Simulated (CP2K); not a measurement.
# GFN1-xTB run of BSiH4TeClO (SMILES OB(Cl)[Te][SiH3])

Aim: the energy change on altering one bond length of BSiH4TeClO at GFN1-xTB, from 2 runs. 

The calculation is run with CP2K 2026.2.

2 further runs of the same task are left out: 2 set aside as unsound or not needed.

### 1 The system as given

BSiH4TeClO: 9 atoms, total charge 0, spin state singlet. As SMILES, `OB(Cl)[Te][SiH3]`. The shape comes from a force field and isn't a relaxed structure. This is one conformer, not always the lowest.

Bond lengths: O1–B2 1.435 Å, B2–Cl3 1.826 Å, B2–Te4 2.212 Å, Te4–Si5 2.445 Å, O1–H6 0.928 Å, Si5–H7 1.501 Å, Si5–H8 1.456 Å, Si5–H9 1.514 Å. Some angles: O1–B2–Cl3 120.3°, O1–B2–Te4 121.2°, Cl3–B2–Te4 118.3°, B2–Te4–Si5 90.9°, B2–O1–H6 109.4°, Te4–Si5–H7 108.4°, Te4–Si5–H8 110.7°, Te4–Si5–H9 110.7°, H7–Si5–H8 108.0°, H7–Si5–H9 107.1°.

### 2 The energy at GFN1-xTB

The input, calc.inp:

```
&GLOBAL
    PROJECT_NAME calc
    RUN_TYPE ENERGY
    PRINT_LEVEL MEDIUM
&END

&FORCE_EVAL
    METHOD QS
    &DFT
        CHARGE 0
        MULTIPLICITY 1
        &QS
            METHOD XTB
            EPS_DEFAULT 1.0E-10
            &XTB
                GFN_TYPE 1
                CHECK_ATOMIC_CHARGES F
            &END
        &END
        &POISSON
            PERIODIC NONE
            POISSON_SOLVER ANALYTIC
        &END
        &SCF
            SCF_GUESS ATOMIC
            EPS_SCF 1.0E-06
            MAX_SCF 30
            &OT ON
                MINIMIZER DIIS
                PRECONDITIONER FULL_SINGLE_INVERSE
            &END
            &OUTER_SCF
                EPS_SCF 1.0E-06
                MAX_SCF 5
            &END
        &END
        &PRINT
            &MOMENTS
                PERIODIC F
                REFERENCE COM
                MAX_MOMENT 1
            &END
            &MO_CUBES
                NLUMO 3
                NHOMO -1
                WRITE_CUBE F
            &END
            &HIRSHFELD OFF
            &END
        &END
    &END
    &SUBSYS
        &CELL
            ABC [angstrom] 19.9 21.4 19.3
            PERIODIC NONE
        &END
        &COORD
            UNIT bohr
            O     -3.4319316     2.4479512     1.5696065
            B     -1.5146155     2.7614568    -0.3221983
            Cl     0.7436072     5.3615310    -0.1016673
            Te    -1.0117594    -0.0432747    -3.3793972
            Si     1.6077790    -2.6741514    -0.6289009
            H     -2.7918814     1.4919388     2.8939266
            H      3.9019065    -1.1808899     0.1150843
            H      2.4555101    -4.9284057    -1.9588901
            H      0.2088147    -3.3234613     1.7799330
        &END
        &TOPOLOGY
            &CENTER_COORDINATES
            &END
        &END
    &END
&END
```

Started as:

```console
$ OMP_NUM_THREADS=1 cp2k.psmp -i calc.inp -o calc.out
```

The program printed:

```text
CP2K| version string:                                       CP2K version 2026.2
[...]
 GLOBAL| Method name                                                        CP2K
[...]
 GLOBAL| Run type                                                         ENERGY
[...]
                             - Atoms:                                          9
[...]
                             - Spherical basis functions:                     43
[...]
 Number of electrons:                                                         30
[...]
     1 OT DIIS     0.80E-01    0.0     0.09228640       -18.1267705459 -1.81E+01
[...]
    19 OT DIIS     0.80E-01    0.0     0.00000067       -18.2574635924 -5.94E-11
  *** SCF run converged in    19 steps ***
[...]
 TB_DIPOLE| Moment [Debye]         -0.05516937      -1.26554437      -0.14649859
 TB_DIPOLE| Derivative [a.u.]       0.00000000       0.00000000       0.00000000
[...]
 ENERGY| Total FORCE_EVAL ( QS ) energy [hartree]            -18.257463592380088
[...]
```

It took 1.1 s on 1 thread of Intel Xeon 6975P-C (Granite Rapids), shared host; peak memory 0.2 GiB.

### 3 The distorted shape, same level

The input, mol.inp:

```
&GLOBAL
  PROJECT_NAME mol
  RUN_TYPE ENERGY
  PRINT_LEVEL MEDIUM
&END GLOBAL

&FORCE_EVAL
  METHOD QUICKSTEP
  &DFT
    # Quickstep
    &QS
      METHOD XTB
      EPS_DEFAULT 1.0E-10
      &XTB
        GFN_TYPE 1
        CHECK_ATOMIC_CHARGES F
      &END XTB
    &END QS
    &POISSON
      PERIODIC NONE
      POISSON_SOLVER ANALYTIC
    &END POISSON
    # self-consistent field
    &SCF
      SCF_GUESS ATOMIC
      EPS_SCF 1.0E-06
      MAX_SCF 30
      &OT
        MINIMIZER DIIS
        PRECONDITIONER FULL_SINGLE_INVERSE
      &END OT
      &OUTER_SCF
        EPS_SCF 1.0E-06
        MAX_SCF 5
      &END OUTER_SCF
    &END SCF
    # extra output
    &PRINT
      &MOMENTS
        PERIODIC F
        REFERENCE COM
        MAX_MOMENT 1
      &END MOMENTS
      &MO_CUBES
        NLUMO 3
        NHOMO -1
        WRITE_CUBE F
      &END MO_CUBES
      &HIRSHFELD OFF
      &END HIRSHFELD
    &END PRINT
  &END DFT
  # structure
  &SUBSYS
    &CELL
      ABC 19.9 21.7 19.3
      PERIODIC NONE
    &END CELL
    &COORD
      UNIT bohr
      O     -3.8836329     1.9278702     1.5254946
      B     -1.9663167     2.2413758    -0.3663102
      Cl     0.7436072     5.3615310    -0.1016673
      Te    -1.4634606    -0.5633557    -3.4235091
      Si     1.1560778    -3.1942324    -0.6730127
      H     -3.2435826     0.9718578     2.8498147
      H      3.4502053    -1.7009708     0.0709724
      H      2.0038089    -5.4484867    -2.0030020
      H     -0.2428865    -3.8435423     1.7358212
    &END COORD
    &TOPOLOGY
      &CENTER_COORDINATES
      &END CENTER_COORDINATES
    &END TOPOLOGY
  &END SUBSYS
&END FORCE_EVAL
```

Started as:

```console
$ OMP_NUM_THREADS=1 cp2k.psmp -i mol.inp > mol.out 2>&1
```

The program printed:

```text
CP2K| version string:                                       CP2K version 2026.2
[...]
 GLOBAL| Method name                                                        CP2K
[...]
 GLOBAL| Run type                                                         ENERGY
[...]
                             - Atoms:                                          9
[...]
                             - Spherical basis functions:                     43
[...]
 Number of electrons:                                                         30
[...]
     1 OT DIIS     0.80E-01    0.0     0.10289144       -18.0673129658 -1.81E+01
[...]
    20 OT DIIS     0.80E-01    0.0     0.00000094       -18.2200624772 -1.03E-10
  *** SCF run converged in    20 steps ***
[...]
 TB_DIPOLE| Moment [Debye]         -0.98345279      -3.72104417      -0.42486370
 TB_DIPOLE| Derivative [a.u.]       0.00000000       0.00000000       0.00000000
[...]
 ENERGY| Total FORCE_EVAL ( QS ) energy [hartree]            -18.220062477196979
[...]
```

Wall time 1.1 s (1 thread of Intel Xeon 6975P-C (Granite Rapids), shared host); peak memory 0.2 GiB.

### 4 What came out

At GFN1-xTB:

```
                                                          quantity          value
                                         first shape: total energy   -18.25746 Eh
            first shape: dipole moment (from atomic charges alone)         1.28 D
                                          first shape: HOMO energy      -10.71 eV
                                    first shape: dispersion energy  -11.01 kJ/mol
                                     distorted shape: total energy   -18.22006 Eh
        distorted shape: dipole moment (from atomic charges alone)         3.87 D
                                      distorted shape: HOMO energy      -11.20 eV
                                distorted shape: dispersion energy  -10.85 kJ/mol
energy change with the B2–Cl3 bond stretched from 1.826 to 2.191 Å       1.018 eV
```

**Reading.** With the B2–Cl3 bond stretched from 1.826 to 2.191 Å the energy rises by 1.02 eV (98 kJ/mol). The first shape isn't relaxed at this level, so the change isn't measured from a minimum. The dipole (first shape) comes from point charges on the atoms alone, without atomic dipoles, so it is partial. The dipole (distorted shape) comes from point charges on the atoms alone, without atomic dipoles, so it is partial.
